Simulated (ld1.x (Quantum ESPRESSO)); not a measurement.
**Tm: generating and testing a TM potential**

Task: generate the file, and judge it by its errors in other configurations, its logarithmic derivatives, its ghosts and its cutoff.

Program: ld1.x (Quantum ESPRESSO) 7.5. Reference atom: PBE, scalar-relativistic, spherical and spin-unpolarised. All values are calculated.

## Step 1: The design

The settings as typed:

```
element                 : thulium (Tm, Z = 69)
type                    : norm-conserving Troullier–Martins (Kleinman–Bylander form)
frozen core             : [Xe]
valence charge          : 15
reference configuration : 4f13 5d0 6s2 6p0
partial waves           : 6s (bound): rc 3.40 bohr; 5d (bound, empty): rc 2.60 bohr; 4f (bound): rc 1.20 bohr; 6p (bound, empty): rc 4.05 bohr
local potential         : the p channel
core correction         : a·sin(br)/r model core inside 0.60 bohr
```

The nodes and maxima of the atom's own shells, from an earlier all-electron run, set the scale for the radii.

All-electron outer shells of the reference configuration (PBE, scalar-relativistic, ld1.x):

```csv
shell,level (eV),outermost node (bohr),outermost maximum (bohr)
5s,-53.37,0.59,1.10
5p,-26.90,0.63,1.26
6s,-3.87,1.49,3.33
4f,-3.09,–,0.50
6p,-1.12,1.84,4.67
5d,-0.79,0.72,2.12
```

## Step 2: Generating the potential

The input, Tm.in:

```
 &input
   title='Tm', zed=69., rel=1, dft='PBE', iswitch=3,
   config='[Xe] 4f13 5d0 6s2 6p0',
   nld=4, rlderiv=4.40, eminld=-2.0, emaxld=5.0, deld=0.02
 /
 &inputp
   pseudotype=2, tm=.true., lloc=1,
   nlcc=.true., rcore=0.60,
   file_pseudopw='Tm.UPF', file_wfcaegen='ae.wfc', file_wfcncgen='nc.wfc', file_beta='beta', file_chi='chi'
 /
4
6S  1  0   2.00   0.00  3.40  3.40  0.0
5D  3  2   0.00   0.00  2.60  2.60  0.0
4F  4  3  13.00   0.00  1.20  1.20  0.0
6P  2  1   0.00   0.00  4.05  4.05  0.0
 &test
   configts(1)='4f13 5d0 6s2 6p0'
 /
```

Started as:

```console
$ ld1.x < Tm.in > Tm.out
```

What the program wrote to Tm.out (without the banner and most projector matrices):

```text
     Program LD1 v.7.5
     --------------------------- All-electron run ----------------------------

     Tm
     scalar relativistic calculation

     atomic number is 69.00
     dft =PBE   lsd =0 sic =0 latt =0  beta=0.20 tr2=1.0E-14
     Exchange-correlation= PBE
                           (   1   4   3   4   0   0   0)
     mesh =1269 r(mesh) = 101.07810 a.u. xmin = -7.00 dx = 0.01250
     1 Ry =  13.60569312 eV, c = 137.03599908

     n l     nl                  e(Ry)          e(Ha)          e(eV)
     1 0     1S 1( 2.00)     -4357.8710     -2178.9355    -59291.8555
     2 0     2S 1( 2.00)      -735.2324      -367.6162    -10003.3462
     2 1     2P 1( 6.00)      -649.0993      -324.5496     -8831.4458
     3 0     3S 1( 2.00)      -165.2394       -82.6197     -2248.1968
     3 1     3P 1( 6.00)      -139.1623       -69.5812     -1893.3997
     4 0     4S 1( 2.00)       -32.5497       -16.2749      -442.8614
     4 1     4P 1( 6.00)       -23.9831       -11.9915      -326.3060
     3 2     3D 1(10.00)      -106.9927       -53.4964     -1455.7104
     5 0     5S 1( 2.00)        -3.9229        -1.9615       -53.3744
     5 1     5P 1( 6.00)        -1.9771        -0.9886       -26.9003
     4 2     4D 1(10.00)       -12.6128        -6.3064      -171.6056
     4 3     4F 1(13.00)        -0.2272        -0.1136        -3.0906
     5 2     5D 1( 0.00)        -0.0579        -0.0290        -0.7884
     6 0     6S 1( 2.00)        -0.2847        -0.1424        -3.8741
     6 1     6P 1( 0.00)        -0.0823        -0.0411        -1.1196

     final scf error:  8.8E-15 reached in  29 iterations

     Etot =  -27134.947358 Ry,  -13567.473679 Ha, -369189.766667 eV

     Ekin =   29498.065845 Ry,   14749.032923 Ha,  401341.631609 eV
     Encl =  -66698.679213 Ry,  -33349.339606 Ha, -907481.761078 eV
     Eh   =   10635.946522 Ry,    5317.973261 Ha,  144709.424448 eV
     Exc  =    -570.280512 Ry,    -285.140256 Ha,   -7759.061647 eV

     normalization and overlap integrals

     s(1S/1S) =  1.000000  <r> =   0.0200  <r2> =    0.0005  r(max) =   0.0126
     s(2S/2S) =  1.000000  <r> =   0.0849  <r2> =    0.0085  r(max) =   0.0718
     s(2P/2P) =  1.000000  <r> =   0.0754  <r2> =    0.0069  r(max) =   0.0588
     s(3S/3S) =  1.000000  <r> =   0.2209  <r2> =    0.0558  r(max) =   0.2026
     s(3P/3P) =  1.000000  <r> =   0.2203  <r2> =    0.0562  r(max) =   0.2001
     s(4S/4S) =  1.000000  <r> =   0.4978  <r2> =    0.2798  r(max) =   0.4623
     s(4P/4P) =  1.000000  <r> =   0.5284  <r2> =    0.3178  r(max) =   0.4860
     s(3D/3D) =  1.000000  <r> =   0.1999  <r2> =    0.0469  r(max) =   0.1638
     s(5S/5S) =  1.000000  <r> =   1.2303  <r2> =    1.7071  r(max) =   1.0952
     s(5P/5P) =  1.000000  <r> =   1.4735  <r2> =    2.4818  r(max) =   1.2566
     s(4D/4D) =  1.000000  <r> =   0.5716  <r2> =    0.3795  r(max) =   0.4983
     s(4F/4F) =  1.000001  <r> =   0.8112  <r2> =    0.9293  r(max) =   0.4983
     s(5D/5D) =  1.000000  <r> =   3.7898  <r2> =   19.1453  r(max) =   2.1242
     s(6S/6S) =  1.000000  <r> =   3.9716  <r2> =   18.0393  r(max) =   3.3314
     s(6P/6P) =  1.000000  <r> =   5.8760  <r2> =   40.1292  r(max) =   4.6688

     ------------------------ End of All-electron run ------------------------

     --------------------- Generating NC pseudopotential ---------------------

      Generating local pot.: lloc=1, matching radius rcloc =   4.0500

      Computing core charge for nlcc:

       r > 0.60 : true rho core
       r < 0.60 : rho core = a sin(br)/r    a=  92.50  b=   4.12

      Integrated core pseudo-charge :  28.00

      Wfc   6S  rcut= 3.373  Using Troullier-Martins method

      Wfc   5D  rcut= 2.627  Using Troullier-Martins method

      Wfc   4F  rcut= 1.210  Using Troullier-Martins method

     ------------------- End of pseudopotential generation -------------------

     [... the all-electron block is printed once more ...]


     Computing logarithmic derivative in   4.41348
     Computing logarithmic derivative in   4.41348
     Computing the partial wave expansion
     R is outside the sphere for l=    0 j= 0.00
       no projector for channel:   1
     R is outside the sphere for l=    2 j= 0.00
     R is outside the sphere for l=    3 j= 0.00

     ---------------------- Testing the pseudopotential ----------------------

     Tm
     scalar relativistic calculation

     atomic number is 69.00   valence charge is 15.00
     dft =PBE   lsd =0 sic =0 latt =0  beta=0.20 tr2=1.0E-14
     mesh =1269 r(mesh) = 101.07810 xmin = -7.00 dx = 0.01250

     n l     nl             e AE (Ry)        e PS (Ry)    De AE-PS (Ry)
     4 3     4F   1(13.00)       -0.22716       -0.22711       -0.00005
     3 2     5D   1( 0.00)       -0.05795       -0.05794       -0.00000
     1 0     6S   1( 2.00)       -0.28474       -0.28474       -0.00000
     2 1     6P   1( 0.00)       -0.08229       -0.08229        0.00000

     eps = 2.3E-15  iter = 16

     Etot =  -27134.947358 Ry,  -13567.473679 Ha, -369189.766667 eV
     Etotps =  -283.315141 Ry,    -141.657571 Ha,   -3854.698867 eV

     Ekin =     455.609539 Ry,     227.804770 Ha,    6198.883573 eV
     Encl =    -355.195224 Ry,    -177.597612 Ha,   -4832.677221 eV
     Ehrt =     203.144737 Ry,     101.572369 Ha,    2763.924955 eV
     Ecxc =    -125.613014 Ry,     -62.806507 Ha,   -1709.052117 eV
     (Ecc =     -79.843615 Ry,     -39.921808 Ha,   -1086.327725 eV)
     Epseu=    -461.261179 Ry,    -230.630590 Ha,   -6275.778058 eV

     ---------------------- End of pseudopotential test ----------------------
```

Wall time 2.5 s (1 thread of Neoverse-V1, shared host). (Generation and the later configuration tests together.)

Partial waves on a coarse radial grid (AE all-electron, PS pseudo):

| r (bohr) | 6s AE | 6s PS | 4f AE | 4f PS |
| --- | --- | --- | --- | --- |
| 0.202 | -0.0754 | 0.0141 | 0.5164 | 0.1202 |
| 0.405 | 0.1485 | 0.0295 | 1.0883 | 0.8894 |
| 0.607 | -0.0352 | 0.0471 | 1.0904 | 1.2892 |
| 0.810 | -0.2124 | 0.0686 | 0.9100 | 0.9988 |
| 1.012 | -0.2432 | 0.0953 | 0.7254 | 0.7308 |
| 1.215 | -0.1696 | 0.1288 | 0.5727 | 0.5727 |
| 1.418 | -0.0477 | 0.1705 | 0.4536 | 0.4536 |
| 1.620 | 0.0837 | 0.2202 | 0.3624 | 0.3624 |
| 1.822 | 0.2055 | 0.2773 | 0.2922 | 0.2922 |
| 2.025 | 0.3095 | 0.3390 | 0.2375 | 0.2375 |
| 2.228 | 0.3928 | 0.4003 | 0.1950 | 0.1950 |
| 2.430 | 0.4559 | 0.4554 | 0.1617 | 0.1617 |
| 2.632 | 0.5016 | 0.5000 | 0.1353 | 0.1353 |
| 2.835 | 0.5325 | 0.5318 | 0.1140 | 0.1140 |
| 3.037 | 0.5509 | 0.5507 | 0.0969 | 0.0969 |
| 3.240 | 0.5590 | 0.5590 | 0.0829 | 0.0829 |
| 3.442 | 0.5585 | 0.5585 | 0.0714 | 0.0714 |
| 3.645 | 0.5511 | 0.5511 | 0.0618 | 0.0618 |
| 3.847 | 0.5379 | 0.5379 | 0.0537 | 0.0537 |
| 4.050 | 0.5202 | 0.5202 | 0.0468 | 0.0468 |
| 4.252 | 0.4993 | 0.4993 | 0.0409 | 0.0409 |
| 4.455 | 0.4757 | 0.4757 | 0.0359 | 0.0359 |
| 4.658 | 0.4506 | 0.4506 | 0.0315 | 0.0315 |
| 4.860 | 0.4247 | 0.4247 | 0.0277 | 0.0277 |
| 5.062 | 0.3984 | 0.3984 | 0.0244 | 0.0244 |
| 5.265 | 0.3723 | 0.3723 | 0.0215 | 0.0215 |

(Part 1 of 2 ends here.)
